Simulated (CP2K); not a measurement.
# AM1 run of SnO (tin(ii) oxide)

Aim: the vertical singlet–triplet gap of SnO (tin(ii) oxide) at AM1, from 2 runs. 

The results are computed with CP2K 2026.2.

6 further runs of the same task are left out: 3 that didn't finish, 3 set aside as unsound or not needed.

**1. Starting point**

The species is SnO (2 atoms), meant as a singlet with charge 0. SMILES: `[O]=[Sn]`. The shape is that of a PBE0-D4/def2-TZVP optimisation.

Bond lengths: O1–Sn2 1.818 Å.

**2. The energy at AM1**

Input file molecule.xyz:

```xyz
2

O      0.000000     0.000000    -0.007080
Sn     0.000000     0.000000     1.810660
```

Input file calc.inp:

```
&GLOBAL
    PROJECT_NAME calc
    RUN_TYPE ENERGY
    PRINT_LEVEL MEDIUM
&END GLOBAL

&FORCE_EVAL
    METHOD QUICKSTEP
    &DFT
        &QS
            METHOD AM1
            EPS_DEFAULT 1.0E-10
            &SE
                &COULOMB
                    CUTOFF [angstrom] 50
                    RC_RANGE [angstrom] 0
                &END COULOMB
                &EXCHANGE
                    CUTOFF [angstrom] 50
                    RC_RANGE [angstrom] 0
                &END EXCHANGE
            &END SE
        &END QS
        &POISSON
            PERIODIC NONE
            POISSON_SOLVER ANALYTIC
        &END POISSON
        &SCF
            SCF_GUESS ATOMIC
            EPS_SCF 1.0E-06
            MAX_SCF 50
            &OT
                MINIMIZER CG
                PRECONDITIONER FULL_ALL
            &END OT
            &OUTER_SCF
                EPS_SCF 1.0E-06
                MAX_SCF 5
            &END OUTER_SCF
        &END SCF
        &PRINT
            &MOMENTS
                PERIODIC F
                REFERENCE COM
                MAX_MOMENT 1
            &END MOMENTS
            &MO_CUBES
                NLUMO 3
                NHOMO -1
                WRITE_CUBE F
            &END MO_CUBES
            &HIRSHFELD OFF
            &END HIRSHFELD
        &END PRINT
    &END DFT
    &SUBSYS
        &CELL
            ABC 12 12 13.8
            PERIODIC NONE
        &END CELL
        &TOPOLOGY
            COORD_FILE_NAME molecule.xyz
            COORD_FILE_FORMAT XYZ
            &CENTER_COORDINATES
            &END CENTER_COORDINATES
        &END TOPOLOGY
    &END SUBSYS
&END FORCE_EVAL
```

The run is started by

```sh
$ OMP_NUM_THREADS=1 cp2k.psmp calc.inp > calc.out
```

The program printed:

```text
CP2K| version string:                                       CP2K version 2026.2
[...]
 GLOBAL| Method name                                                        CP2K
[...]
 GLOBAL| Run type                                                         ENERGY
[...]
                             - Atoms:                                          2
[...]
                             - Spherical basis functions:                      8
[...]
 Number of electrons:                                                         10
[...]
     1 OT CG       0.15E+00    0.0     0.47715447       -13.8794927589 -1.39E+01
[...]
    22 OT CG       0.24E+00    0.0     0.00000094       -14.7388418994 -6.20E-12
  *** SCF run converged in    22 steps ***
  Core-core repulsion energy [eV]:                            164.71577560526535
  Core Hamiltonian energy [eV]:                              -684.10078949778961
  Two-electron integral energy [eV]:                          236.64145873497540
  Electronic energy [eV]:                                    -565.78006013030188
  Total energy [eV]:                                         -401.06428452503656
  Atomic reference energy [eV]:                               402.50188455778999
  Heat of formation [kcal/mol]:                                33.15184694506497
[...]
 SE_DIPOLE| Moment [Debye]         -0.00000202       0.00000294      -4.09341467
 SE_DIPOLE| Derivative [a.u.]       0.00000000       0.00000000       0.00000000
 *** WARNING in qs_scf_post_se.F:140 :: Printing of MO cube files not ***
 *** implemented for Semi-Empirical method.                           ***
 ENERGY| Total FORCE_EVAL ( QS ) energy [hartree]            -14.738841899376769
[...]
```

Wall time 0.34 s (1 thread of Arm Neoverse V2, shared host).

**3. The triplet at the same level**

molecule.xyz is that of step 2.

Input file mol.inp:

```
&global
 project_name mol
 run_type ENERGY
 print_level MEDIUM
&end global

&force_eval
 method QUICKSTEP
 &dft
  multiplicity 3
  uks T
  &qs
   method AM1
   eps_default 1.0E-10
   &se
    &coulomb
     cutoff [angstrom] 50
     rc_range [angstrom] 0
    &end coulomb
    &exchange
     cutoff [angstrom] 50
     rc_range [angstrom] 0
    &end exchange
   &end se
  &end qs
  &poisson
   periodic NONE
   poisson_solver ANALYTIC
  &end poisson
  # self-consistent field
  &scf
   scf_guess ATOMIC
   eps_scf 1.0E-06
   max_scf 50
   &ot
    minimizer CG
    preconditioner FULL_ALL
   &end ot
   &outer_scf
    eps_scf 1.0E-06
    max_scf 5
   &end outer_scf
  &end scf
  &print
   &moments
    periodic F
    reference COM
    max_moment 1
   &end moments
   &mo_cubes
    nlumo 3
    nhomo -1
    write_cube F
   &end mo_cubes
   &hirshfeld OFF
   &end hirshfeld
  &end print
 &end dft
 &subsys
  &cell
   abc 12 12 13.8
   periodic NONE
  &end cell
  &topology
   coord_file_name molecule.xyz
   coord_file_format XYZ
   &center_coordinates
   &end center_coordinates
  &end topology
 &end subsys
&end force_eval
```

The run is started by

```sh
$ OMP_NUM_THREADS=1 cp2k.psmp mol.inp > mol.out
```

The program printed:

```text
CP2K| version string:                                       CP2K version 2026.2
[...]
 GLOBAL| Method name                                                        CP2K
[...]
 GLOBAL| Run type                                                         ENERGY
[...]
                             - Atoms:                                          2
[...]
                             - Spherical basis functions:                      8
[...]
 Number of electrons:                                                          6
[...]
     1 OT CG       0.15E+00    0.0     0.26735927       -13.7552111890 -1.38E+01
[...]
    47 OT CG       0.29E+00    0.0     0.00000083       -14.6669978790 -1.91E-11
  *** SCF run converged in    47 steps ***
  Core-core repulsion energy [eV]:                            164.71577560526535
  Core Hamiltonian energy [eV]:                              -671.48919844251634
  Two-electron integral energy [eV]:                          215.32822705602263
  Electronic energy [eV]:                                    -563.82508491450506
  Total energy [eV]:                                         -399.10930930923962
  Atomic reference energy [eV]:                               402.50188455778999
  Heat of formation [kcal/mol]:                                78.23464999102880
[...]
 SE_DIPOLE| Moment [Debye]          0.00000931       0.00000424      -4.66739004
 SE_DIPOLE| Derivative [a.u.]       0.00000000       0.00000000       0.00000000
 *** WARNING in qs_scf_post_se.F:140 :: Printing of MO cube files not ***
 *** implemented for Semi-Empirical method.                           ***
 ENERGY| Total FORCE_EVAL ( QS ) energy [hartree]            -14.666997879017405
[...]
```

Run time: 0.82 s. Hardware: 1 thread of Arm Neoverse V2, shared host.

**4. Summary of results**

At AM1:

| quantity | value |
| --- | --- |
| singlet: total energy | -14.73884 Eh |
| singlet: dipole moment | 4.09 D |
| singlet: heat of formation | 33.2 kcal/mol |
| triplet: total energy | -14.66700 Eh |
| triplet: dipole moment | 4.67 D |
| triplet: heat of formation | 78.2 kcal/mol |
| vertical energy of the triplet above the singlet | 1.955 eV |

What this shows: At this shape the triplet lies 1.95 eV (45 kcal/mol) above the singlet.
